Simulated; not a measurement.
**B: a trial structure relaxed**

Where does this trial cell of B go when cell and atoms are let free?

Computed with an electronic-structure code (DFT PBE, scalar-relativistic, plane waves, PAW, unless a step's input says otherwise).

### 1 The structure to begin with

Symmetry: P6_222, No. 180, hexagonal system. Conventional cell: a = 2.635 Å, b = 2.635 Å, c = 9.374 Å, α = 90.00°, β = 90.00°, γ = 120.00°. Around B (site symmetry 2) lie 4 B at 1.66 to 1.73 Å. B (site symmetry 222) has 4 B at 1.66 Å as nearest neighbours.

Coordinates:

```cif
data_structure
_symmetry_space_group_name_H-M 'P6_222'
_symmetry_Int_Tables_number 180
_cell_length_a 2.6349
_cell_length_b 2.6349
_cell_length_c 9.3739
_cell_angle_alpha 90.000
_cell_angle_beta 90.000
_cell_angle_gamma 120.000
_cell_volume 56.36
loop_
_atom_site_label
_atom_site_type_symbol
_atom_site_symmetry_multiplicity
_atom_site_Wyckoff_symbol
_atom_site_fract_x
_atom_site_fract_y
_atom_site_fract_z
_atom_site_occupancy
B1 B 6 f 0.50000 0.50000 0.05973 1
B2 B 3 b 0.00000 0.00000 0.50000 1
```

The cell is invented: 4-connected net of one element (P6_222, No. 180). Lengths come from tabulated atomic sizes and are only a guess.

### 2 The guess as it stands, on a coarse mesh

Input file input.yaml:

```yaml
crystal:
  lattice:
    - [2.63493338, 0.0, 0.0]
    - [-1.31746669, 2.28191925, 0.0]
    - [0.0, 0.0, 9.37393959]
  atoms:
    - { symbol: B, position: [0.5, 0.5, 0.05972903] }
    - { symbol: B, position: [0.5, 0.0, 0.7263957] }
    - { symbol: B, position: [0.0, 0.5, 0.39306237] }
    - { symbol: B, position: [0.5, 0.5, 0.60693763] }
    - { symbol: B, position: [0.5, 0.0, 0.2736043] }
    - { symbol: B, position: [0.0, 0.5, 0.94027097] }
    - { symbol: B, position: [0.0, 0.0, 0.5] }
    - { symbol: B, position: [0.0, 0.0, 0.16666667] }
    - { symbol: B, position: [0.0, 0.0, 0.83333333] }
basis:
  ecutwfc: 420
kpoints:
  mp_grid: { grid: [6, 6, 2] }
hamiltonian:
  xc: pbe
scf:
  occupations: { method: gaussian, width: 0.1 }
  lower_state_search: "off"
output:
  forces: true
  stress: true
  eigenvalues: true
```

Launch:

```console
> dft run input.yaml --threads 1 --pin off --max-ram 2560MiB --backend cpu --events-out ev --progress --plain --runs-dir out
```

Standard output (excerpt; [...] marks lines left out):

```text
Warning: RAYON_NUM_THREADS=1 ignored (pool sized by the plan → 1); use --threads N
[...]
Pseudopotentials: kind: paw
Pseudopotential: B, paw, valence charge 3, recommended cutoff 420 eV (normal), B.paw
Functional definition: PBE
[...]
Crystal: 9 atoms, lattice volume = 56.363 Å³
Basis set: ecut = 420 eV, 1141 PW (Γ), exchange–correlation on 36×36×128 points (8 copies of the dense FFT grid, shifted against one another)
Bands: 23, of which v1, the nominal top of the filled ones, is band 14 counted from 1 (13 counted from 0)
Symmetry: 12 space group operations
Space group: P6222 (ITA 180), of the structure as read, at distance tolerance 3.8e-5 Å
k-points: 14 of 72
[...]
Fermi energy:    11.297617 eV
[...]
--- Forces (eV/Å), atoms counted from 1 ---
  atom   1  B      0.00000000     0.00000000    -0.75756106
  atom   2  B      0.00000000    -0.00000000    -0.75756106
  atom   3  B      0.00000000     0.00000000    -0.75756106
  atom   4  B     -0.00000000    -0.00000000     0.75756106
  atom   5  B      0.00000000     0.00000000     0.75756106
  atom   6  B      0.00000000     0.00000000     0.75756106
  atom   7  B     -0.00000000     0.00000000    -0.00000000
  atom   8  B     -0.00000000    -0.00000000     0.00000000
[...]
--- Stress (GPa, compression-positive) ---
       56.679116       0.000000       0.000000
        0.000000      56.679116       0.000000
        0.000000       0.000000      42.649315
  P = ⅓ Tr σ = 52.0025 GPa (520.025 kbar)
--- Band table (eV; the first three rows and the last of 14) ---
[... band rows left out ...]
[...]
```

Wall time 1.6 s (1 thread of Arm Neoverse V2, shared host); peak memory 0.28 GiB.

Read-out: pressure 52.0 GPa, largest force 0.76 eV/Å, gap on this mesh none (metal). A cheap, loose relaxation comes first.

### 3 Coarse relaxation

input.yaml: that of step 2 with these lines changed.

```diff
@@ -28 +28,6 @@
   eigenvalues: true
+relax:
+  adjacent_minimum: "off"
+  f_tol: 0.04
+  max_steps: 70
+  cell: { stress_tol: 0.4 }
```

Launch:

```console
> dft run input.yaml --threads 1 --pin off --max-ram 2560MiB --backend cpu --events-out ev --progress --plain --runs-dir out
```

Standard output:

```text
Warning: RAYON_NUM_THREADS=1 ignored (pool sized by the plan → 1); use --threads N
Engine: dft, aarch64-unknown-linux-gnu
Pseudopotentials: kind: paw
Pseudopotential: B, paw, valence charge 3, recommended cutoff 420 eV (normal), B.paw
Functional definition: PBE
  parameter kappa = 0.804
  parameter beta = 0.06672455060314922
  exchange = pbe_x(kappa = kappa, mu = beta*pi^2/3)
  correlation = pbe_c(beta = beta)
Crystal: 9 atoms, lattice volume = 56.363 Å³
Basis set: ecut = 420 eV, 1141 PW (Γ), exchange–correlation on 36×36×128 points (8 copies of the dense FFT grid, shifted against one another)
Bands: 23, of which v1, the nominal top of the filled ones, is band 14 counted from 1 (13 counted from 0)
Symmetry: 12 space group operations
Space group: P6222 (ITA 180), of the structure as read, at distance tolerance 3.8e-5 Å
k-points: 14 of 72
Non-local potential: B, projectors of the file, l = 0: 2, l = 1: 2, l = 2: 1
PAW form: soft (Blöchl's): semilocal exchange-correlation on the pseudo side does not see the compensation charge
PAW one-centre angular grid: B, 110 points (default); XC on 64 Gauss nodes
Initial density: superposition of atomic densities (neutral atoms: chi_scale 0, normalization atom), corrected by the library's trained network
Initial wavefunctions: pseudopotential atomic-orbital guess
Functional: x = pbe(κ = 0.804, μ = 0.2195149727645171), c = pbe(β = 0.06672455060314922)
SCF iter   1: F=—  HF=-1391.238877 eV  |F-HF|=—  |Δ(HF+E_count)|=         —  Δρ=8.07e-3  dr2=2.69e-2  ethr=1.77e-3  ⟨swp⟩=6.0  Hψ=1653  notcnv=0  defer=2
preconditioner: auto → none  [metal: Δε(μ)=0.039 eV  Ē_g=11.135 eV  σ=0.100 eV  W_gap=0.22  n_scr=6 (ndim 8)  ℏωp=25.7 eV  f_vac=0.000  D(μ)=5.54/eV (n_scr^D=66)  sad-step TF]
SCF iter   2: F=—  HF=-1391.234110 eV  |F-HF|=—  |Δ(HF+E_count)|=   4.77e-3  Δρ=4.61e-3  dr2=9.31e-3  ethr=9.97e-5  ⟨swp⟩=1.0  Hψ=434  notcnv=0  defer=7
SCF iter   3: F=—  HF=-1391.231263 eV  |F-HF|=—  |Δ(HF+E_count)|=   2.85e-3  Δρ=3.28e-4  dr2=5.80e-5  ethr=3.45e-5  ⟨swp⟩=2.2  Hψ=450  notcnv=0  defer=7
SCF iter   4: F=—  HF=-1391.231291 eV  |F-HF|=—  |Δ(HF+E_count)|=   2.75e-5  Δρ=1.31e-4  dr2=6.80e-6  ethr=2.15e-7  ⟨swp⟩=2.3  Hψ=421  notcnv=0  defer=7
SCF iter   5: F=—  HF=-1391.231291 eV  |F-HF|=—  |Δ(HF+E_count)|=   2.09e-7  Δρ=4.64e-5  dr2=7.24e-7  ethr=2.52e-8  ⟨swp⟩=2.1  Hψ=414  notcnv=0  defer=7
SCF iter   6: F=-1391.231291 eV  HF=-1391.231291 eV  |F-HF|=5.79e-9  |Δ(HF+E_count)|=   5.73e-9  Δρ=9.58e-6  dr2=2.90e-8  ethr=3.70e-10  ⟨swp⟩=9.0  Hψ=1429  notcnv=0
SCF 1 converged in 6 iterations: F = -1391.231291 eV  dr2 = 2.90e-8
relax step   1: F+E_penalty+E_count = -1391.23129061 eV  Δ(F+E_penalty+E_count) = +0.000e0 eV  max|allowed force component| = 7.576e-1 eV/Å  Δτ_max = 0.0000 Å  P = +52.003 GPa  Ω = 56.363 Å³  (6 SCF iters, dr2 threshold 1.00e-7 eV, accepted)
Crystal: 9 atoms, lattice volume = 62.154 Å³
Basis set: ecut = 420 eV, 1201 PW (Γ), exchange–correlation on 36×36×128 points (8 copies of the dense FFT grid, shifted against one another)
Initial density: handed on by an earlier stage of this run
Initial wavefunctions: those handed on with the density
iter 1 solved again at ethr=6.08e-4 eV; its pass at ethr=3.10e-3 eV (dr2=1.64e-1 eV) is discarded
SCF iter   1: F=—  HF=-1392.839299 eV  |F-HF|=—  |Δ(HF+E_count)|=         —  Δρ=1.60e-2  dr2=1.62e-1  ethr=6.08e-4  ⟨swp⟩=1.6  Hψ=1968  notcnv=0
preconditioner: auto → none  [metal: Δε(μ)=0.015 eV  Ē_g=10.518 eV  σ=0.100 eV  W_gap=0.08  n_scr=6 (ndim 8)  ℏωp=24.5 eV  f_vac=0.000  D(μ)=4.32/eV (n_scr^D=52)]
SCF iter   2: F=—  HF=-1392.802247 eV  |F-HF|=—  |Δ(HF+E_count)|=   3.71e-2  Δρ=5.92e-3  dr2=1.46e-2  ethr=6.01e-4  ⟨swp⟩=2.6  Hψ=472  notcnv=0
SCF iter   3: F=—  HF=-1392.799732 eV  |F-HF|=—  |Δ(HF+E_count)|=   2.51e-3  Δρ=1.48e-3  dr2=8.15e-4  ethr=5.40e-5  ⟨swp⟩=1.9  Hψ=468  notcnv=0
SCF iter   4: F=—  HF=-1392.799754 eV  |F-HF|=—  |Δ(HF+E_count)|=   2.18e-5  Δρ=2.27e-4  dr2=1.20e-5  ethr=3.02e-6  ⟨swp⟩=2.3  Hψ=469  notcnv=0
iter 5 did not close the SCF: its close was put off for the readings that it lacked (scf_convergence_deferred on its scf_iter line)
SCF iter   5: F=-1392.799759 eV  HF=-1392.799759 eV  |F-HF|=1.04e-7  |Δ(HF+E_count)|=   4.55e-6  Δρ=3.02e-5  dr2=1.82e-7  ethr=4.45e-8  ⟨swp⟩=2.1  Hψ=487  notcnv=0
SCF iter   6: F=-1392.799759 eV  HF=-1392.799759 eV  |F-HF|=9.56e-10  |Δ(HF+E_count)|=   1.18e-7  Δρ=2.25e-6  dr2=1.22e-9  ethr=6.75e-10  ⟨swp⟩=2.3  Hψ=1207  notcnv=0
SCF 2 converged in 6 iterations: F = -1392.799759 eV  dr2 = 1.22e-9
relax step   2: F+E_penalty+E_count = -1392.79975866 eV  Δ(F+E_penalty+E_count) = -1.568e0 eV  max|allowed force component| = 6.036e-1 eV/Å  Δτ_max = 0.0055 Å  P = +20.939 GPa  Ω = 62.154 Å³  energy of the carried Pulay correction = -1.376e-2 eV  (6 SCF iters, dr2 threshold 9.00e-7 eV, accepted)
Crystal: 9 atoms, lattice volume = 66.162 Å³
Basis set: ecut = 420 eV, 1267 PW (Γ), exchange–correlation on 36×36×128 points (8 copies of the dense FFT grid, shifted against one another)
iter 1 solved again at ethr=1.00e-3 eV; its pass at ethr=3.10e-3 eV (dr2=2.71e-1 eV) is discarded
SCF iter   1: F=—  HF=-1393.982443 eV  |F-HF|=—  |Δ(HF+E_count)|=         —  Δρ=1.92e-2  dr2=2.68e-1  ethr=1.00e-3  ⟨swp⟩=1.9  Hψ=1984  notcnv=0
preconditioner: auto → none  [metal: Δε(μ)=0.057 eV  Ē_g=10.264 eV  σ=0.100 eV  W_gap=0.30  n_scr=6 (ndim 8)  ℏωp=23.7 eV  f_vac=0.000  D(μ)=5.58/eV (n_scr^D=64)]
SCF iter   2: F=—  HF=-1393.913775 eV  |F-HF|=—  |Δ(HF+E_count)|=   6.87e-2  Δρ=5.86e-3  dr2=1.67e-2  ethr=9.93e-4  ⟨swp⟩=3.0  Hψ=602  notcnv=0
SCF iter   3: F=—  HF=-1393.911095 eV  |F-HF|=—  |Δ(HF+E_count)|=   2.68e-3  Δρ=1.35e-3  dr2=5.37e-4  ethr=6.20e-5  ⟨swp⟩=2.1  Hψ=502  notcnv=0
SCF iter   4: F=—  HF=-1393.911197 eV  |F-HF|=—  |Δ(HF+E_count)|=   1.02e-4  Δρ=1.69e-4  dr2=9.22e-6  ethr=1.99e-6  ⟨swp⟩=1.1  Hψ=323  notcnv=0
iter 5 did not close the SCF: its close was put off for the readings that it lacked (scf_convergence_deferred on its scf_iter line)
SCF iter   5: F=-1393.911199 eV  HF=-1393.911199 eV  |F-HF|=7.44e-9  |Δ(HF+E_count)|=   1.46e-6  Δρ=2.51e-5  dr2=2.02e-7  ethr=3.41e-8  ⟨swp⟩=2.4  Hψ=511  notcnv=0
SCF iter   6: F=-1393.911199 eV  HF=-1393.911199 eV  |F-HF|=1.40e-9  |Δ(HF+E_count)|=   2.54e-8  Δρ=2.11e-6  dr2=2.76e-9  ethr=7.47e-10  ⟨swp⟩=2.4  Hψ=1254  notcnv=0
SCF 3 converged in 6 iterations: F = -1393.911199 eV  dr2 = 2.76e-9
relax step   3: F+E_penalty+E_count = -1393.91119859 eV  Δ(F+E_penalty+E_count) = -1.111e0 eV  max|allowed force component| = 8.031e-1 eV/Å  Δτ_max = 0.0109 Å  P = +3.812 GPa  Ω = 66.162 Å³  energy of the carried Pulay correction = -2.252e-2 eV  (6 SCF iters, dr2 threshold 9.00e-7 eV, accepted)
[... from here on, the SCF cycles and remarks between the steps are left out ...]
relax step   4: F+E_penalty+E_count = -1395.01050846 eV  Δ(F+E_penalty+E_count) = -1.099e0 eV  max|allowed force component| = 4.832e-1 eV/Å  Δτ_max = 0.0228 Å  P = -6.357 GPa  Ω = 67.926 Å³  energy of the carried Pulay correction = -2.620e-2 eV  (6 SCF iters, dr2 threshold 9.00e-7 eV, accepted)
relax step   5: F+E_penalty+E_count = -1395.54870467 eV  Δ(F+E_penalty+E_count) = -5.382e-1 eV  max|allowed force component| = 1.190e-2 eV/Å  Δτ_max = 0.0161 Å  P = -7.510 GPa  Ω = 66.997 Å³  energy of the carried Pulay correction = -2.428e-2 eV  (6 SCF iters, dr2 threshold 9.00e-7 eV, accepted)
relax step   6: F+E_penalty+E_count = -1395.78763593 eV  Δ(F+E_penalty+E_count) = -2.389e-1 eV  max|allowed force component| = 1.064e-1 eV/Å  Δτ_max = 0.0067 Å  P = -4.601 GPa  Ω = 64.748 Å³  energy of the carried Pulay correction = -1.949e-2 eV  (6 SCF iters, dr2 threshold 9.00e-7 eV, accepted)
relax step   7: F+E_penalty+E_count = -1395.81174861 eV  Δ(F+E_penalty+E_count) = -2.411e-2 eV  max|allowed force component| = 7.038e-2 eV/Å  Δτ_max = 0.0013 Å  P = -1.875 GPa  Ω = 64.094 Å³  energy of the carried Pulay correction = -1.807e-2 eV  (6 SCF iters, dr2 threshold 9.00e-7 eV, accepted)
relax step   8: F+E_penalty+E_count = -1395.81690998 eV  Δ(F+E_penalty+E_count) = -5.161e-3 eV  max|allowed force component| = 4.920e-2 eV/Å  Δτ_max = 0.0028 Å  P = -0.040 GPa  Ω = 63.621 Å³  energy of the carried Pulay correction = -1.703e-2 eV  (6 SCF iters, dr2 threshold 9.00e-7 eV, accepted)
relax step   9: F+E_penalty+E_count = -1395.81791101 eV  Δ(F+E_penalty+E_count) = -1.001e-3 eV  max|allowed force component| = 4.648e-2 eV/Å  Δτ_max = 0.0040 Å  P = +0.089 GPa  Ω = 63.519 Å³  energy of the carried Pulay correction = -1.681e-2 eV  (6 SCF iters, dr2 threshold 1.51e-7 eV, accepted)
relax step  10: F+E_penalty+E_count = -1395.81869802 eV  Δ(F+E_penalty+E_count) = -7.870e-4 eV  max|allowed force component| = 2.570e-2 eV/Å  Δτ_max = 0.0039 Å  P = +0.145 GPa  Ω = 63.510 Å³  energy of the carried Pulay correction = -1.679e-2 eV  (6 SCF iters, dr2 threshold 8.44e-7 eV, accepted)
relax step  11: F+E_penalty+E_count = -1395.95633262 eV  Δ(F+E_penalty+E_count) = -1.376e-1 eV  max|allowed force component| = 2.468e-2 eV/Å  Δτ_max = 0.0000 Å  P = +1.887 GPa  Ω = 63.510 Å³  stress off target by 2.66e0 GPa  SCF on the basis re-selected at this cell (its energy is not comparable with the rows above)  (6 SCF iters)
relax step  12: F+E_penalty+E_count = -1395.96020643 eV  Δ(F+E_penalty+E_count) = -3.874e-3 eV  max|allowed force component| = 6.610e-3 eV/Å  Δτ_max = 0.0072 Å  P = +0.087 GPa  Ω = 63.941 Å³  energy of the carried Pulay correction = -1.038e-3 eV  (4 SCF iters, dr2 threshold 9.00e-7 eV, accepted)
iter 1 solved again at ethr=8.28e-9 eV; its pass at ethr=3.10e-3 eV (dr2=2.24e-6 eV) is discarded
SCF iter   1: F=—  HF=-1395.961041 eV  |F-HF|=—  |Δ(HF+E_count)|=         —  Δρ=3.58e-5  dr2=5.18e-7  ethr=8.28e-9  ⟨swp⟩=3.6  Hψ=2412  notcnv=0
preconditioner: auto → Kerker (q_TF=auto, 2.363 Å⁻¹)  [metal: Δε(μ)=0.017 eV  Ē_g=11.040 eV  σ=0.100 eV  W_gap=0.09  n_scr=10 (ndim 8)  ℏωp=24.1 eV  f_vac=0.000  D(μ)=3.89/eV (n_scr^D=38)]
SCF iter   2: F=—  HF=-1395.961043 eV  |F-HF|=—  |Δ(HF+E_count)|=   1.91e-6  Δρ=2.03e-5  dr2=1.62e-7  ethr=1.92e-9  ⟨swp⟩=1.0  Hψ=322  notcnv=0
SCF iter   3: F=—  HF=-1395.961044 eV  |F-HF|=—  |Δ(HF+E_count)|=   1.01e-7  Δρ=3.34e-6  dr2=6.37e-9  ethr=6.01e-10  ⟨swp⟩=2.0  Hψ=507  notcnv=0
SCF iter   4: F=-1395.961044 eV  HF=-1395.961044 eV  |F-HF|=8.05e-11  |Δ(HF+E_count)|=  9.07e-10  Δρ=5.39e-7  dr2=7.79e-11  ethr=2.13e-11  ⟨swp⟩=5.1  Hψ=1055  notcnv=0
SCF 13 converged in 4 iterations: F = -1395.961044 eV  dr2 = 7.79e-11
relax step  13: F+E_penalty+E_count = -1395.96104350 eV  Δ(F+E_penalty+E_count) = -8.371e-4 eV  max|allowed force component| = 6.923e-3 eV/Å  Δτ_max = 0.0000 Å  P = +0.089 GPa  Ω = 63.941 Å³  stress off target by 1.12e-1 GPa  SCF on the basis re-selected at this cell (its energy is not comparable with the rows above)  (4 SCF iters)
basis re-selected at this cell: Δ(F+E_penalty+E_count) = -8.371e-4 eV, ΔP = +0.003 GPa vs the last step (what re-selecting the basis moved, of the pressure what is left beyond the Pulay correction that the steps carried, after the strain that the cell walked since its last selection, with what the two solves' SCF thresholds leave and, on support functions, any second-order correction that the steps lacked; it is no measure of the basis error at this ecutwfc). This SCF's stress stands 1.12e-1 GPa from its target on what of the cell is left free (relax.cell.stress_tol is 4.00e-1 GPa) and its largest allowed force component is 6.92e-3 eV/Å (relax.f_tol is 4.00e-2 eV/Å): within both
SCF converged after 4 iterations
Free energy (F): -1395.961044 eV
Harris-Foulkes:  -1395.961044 eV  (|F-HF|=8.05e-11)
Internal energy: -1395.941608 eV  (E = F + TS)
E sigma→0 (E₀):  -1395.951326 eV
Entropy (-TS):   -0.019436 eV (-2.160 meV/atom)
Fermi energy:    10.023920 eV
--- Per-component energies (eV) ---
  E_band       = 98.032855
  E_kinetic    = 425.545326
  E_local      = -119.891113  (includes V_loc(G=0)·N_el)
  E_nonlocal   = 109.550373
  E_hartree    = 22.891681
  E_xc         = -286.045824
  E_vxc        = -339.312285  (∫ρ·V_xc dr)
  E_paw        = -706.930492  (= ΣΔE_a)
  E_vpaw       = -23.642823  (= ΣTr[D̂ρ^β])
  E_aug_tail   = -0.000019  (compensation charges beyond the density's cutoff)
  E_ewald      = -841.061540
  E_smearing   = -0.019436  (= −TS)
  E_closure    = -0.000000  (closes the sum)
  Σ components = -1395.961044   (vs F -1395.961044, Δ=0.00e0)
--- Forces (eV/Å), atoms counted from 1 ---
  atom   1  B     -0.00000000     0.00000000     0.00692284
  atom   2  B      0.00000000     0.00000000     0.00692284
  atom   3  B     -0.00000000    -0.00000000     0.00692284
  atom   4  B      0.00000000     0.00000000    -0.00692284
  atom   5  B      0.00000000     0.00000000    -0.00692284
  atom   6  B     -0.00000000    -0.00000000    -0.00692284
  atom   7  B     -0.00000000    -0.00000000     0.00000000
  atom   8  B      0.00000000     0.00000000    -0.00000000
  atom   9  B      0.00000000    -0.00000000     0.00000000
  max |Σ_I F_I| component: 2.12e-17 eV/Å
--- Stress (GPa, compression-positive) ---
        0.111862      -0.000000      -0.000000
        0.000000       0.111862      -0.000000
       -0.000000      -0.000000       0.044205
  P = ⅓ Tr σ = 0.0893 GPa (0.893 kbar)
--- Band table (eV; the first three rows and the last of 14) ---
  k-point 0: bands = ["-5.6679", "-3.6487", "-3.6487", "2.2819", "2.2819", "6.5339", "6.5339", "6.7293", "8.6704", "8.6704", "8.8472", "10.3300", "11.1177", "11.7484", "11.7484", "12.1815", "14.6516", "14.6516", "15.6390", "16.4024", "16.6490", "16.6490", "17.0568"]
  k-point 1: bands = ["-5.1620", "-5.1620", "-1.2142", "-1.0772", "6.4316", "6.4316", "6.5625", "6.5625", "6.8546", "7.7884", "9.0618", "9.0618", "11.9543", "11.9543", "12.4352", "13.5890", "13.5890", "15.0679", "15.8555", "15.8555", "16.4456", "16.4456", "16.4645"]
  k-point 2: bands = ["-5.2089", "-3.1992", "-3.1925", "2.6553", "2.6717", "4.8509", "5.7808", "6.0141", "7.1945", "7.8204", "7.9102", "9.1786", "10.7064", "11.1639", "11.2890", "12.0071", "13.2312", "13.5308", "16.0684", "16.7082", "16.7247", "17.5490", "17.8629"]
  k-point 13: bands = ["-0.3929", "-0.3929", "0.3893", "0.5488", "0.5488", "0.8012", "2.7937", "4.1508", "4.1508", "4.1993", "4.9942", "4.9942", "9.9824", "10.5605", "10.5605", "11.9776", "11.9776", "14.1240", "15.9305", "17.2629", "17.7118", "17.7118", "19.5649"]
--- Relaxed structure (11 steps of the walk, 11 accepted, 2 SCFs on fresh bases) ---
  F+E_penalty+E_count = -1395.96104350 eV   max|allowed force component| = 6.923e-3 eV/Å   (the final SCF, on the basis selected at the relaxed cell)
  cell:  # Å, volume = 63.9407 Å³
    - [3.0923761180539375, 0.0, 2.6471350626854615e-34]
    - [-1.5461880590269688, 2.6780762762910153, -1.1605026670141225e-19]
    - [-3.1391159414584382e-34, -4.767251035753711e-19, 7.72079482770703]
  atoms:
    - { symbol: B, position: [0.5, 0.5, 0.056587396184909] }
    - { symbol: B, position: [0.5, -2.3880140736520816e-19, 0.7232540628515757] }
    - { symbol: B, position: [3.470494881184056e-20, 0.5, 0.38992072951824236] }
    - { symbol: B, position: [0.5, 0.5, 0.6100792704817579] }
    - { symbol: B, position: [0.5, 2.3880140736520816e-19, 0.27674593714842444] }
    - { symbol: B, position: [8.39685701355259e-20, 0.5, 0.9434126038150911] }
    - { symbol: B, position: [-5.89816045468591e-34, -3.009265538105056e-34, 0.5000000000000001] }
    - { symbol: B, position: [-3.009265538105056e-34, 4.2129717533470784e-35, 0.16666666666666669] }
    - { symbol: B, position: [7.222237291452134e-35, -4.81482486096809e-35, 0.8333333333333335] }
```

Wall time 22 s (1 thread of Arm Neoverse V2, shared host); peak memory 0.3 GiB.

The steps of the relaxation:

| step | energy from step 1 (eV/cell) | largest force component (eV/Å) | pressure (GPa) | volume (Å³) |
| --- | --- | --- | --- | --- |
| 1 | 0.0000 | 0.7576 | 52.00 | 56.36 |
| 2 | -1.5685 | 0.6036 | 20.94 | 62.15 |
| 3 | -2.6799 | 0.8031 | 3.81 | 66.16 |
| 4 | -3.7792 | 0.4832 | -6.36 | 67.93 |
| 5 | -4.3174 | 0.0119 | -7.51 | 67.00 |
| 6 | -4.5563 | 0.1064 | -4.60 | 64.75 |
| 7 | -4.5805 | 0.0704 | -1.87 | 64.09 |
| 8 | -4.5856 | 0.0492 | -0.04 | 63.62 |
| 9 | -4.5866 | 0.0465 | 0.09 | 63.52 |
| 10 | -4.5874 | 0.0257 | 0.15 | 63.51 |
| 11 | -4.7250 | 0.0247 | 1.89 | 63.51 |
| 12 | -4.7289 | 0.0066 | 0.09 | 63.94 |
| 13 | -4.7298 | 0.0069 | 0.09 | 63.94 |

Step 1 is the start. Steps 11, 13 each repeat the geometry before them on a plane-wave basis chosen anew, so the energy can jump there without any move.

|  | before | after | change |
| --- | --- | --- | --- |
| a (Å) | 2.635 | 3.092 | +17.4 % |
| b (Å) | 2.635 | 3.092 | +17.4 % |
| c (Å) | 9.374 | 7.721 | -17.6 % |
| volume (Å³/atom) | 6.26 | 7.10 | +13.4 % |
| shortest distance (Å) | 1.655 | 1.764 | +6.6 % |
| space group (0.01 Å) | P6_222 | P6_222 | same |

The run keeps the 12 symmetry operations of the start, so it could not have lowered the symmetry.

(Part 1 of 3 ends here.)
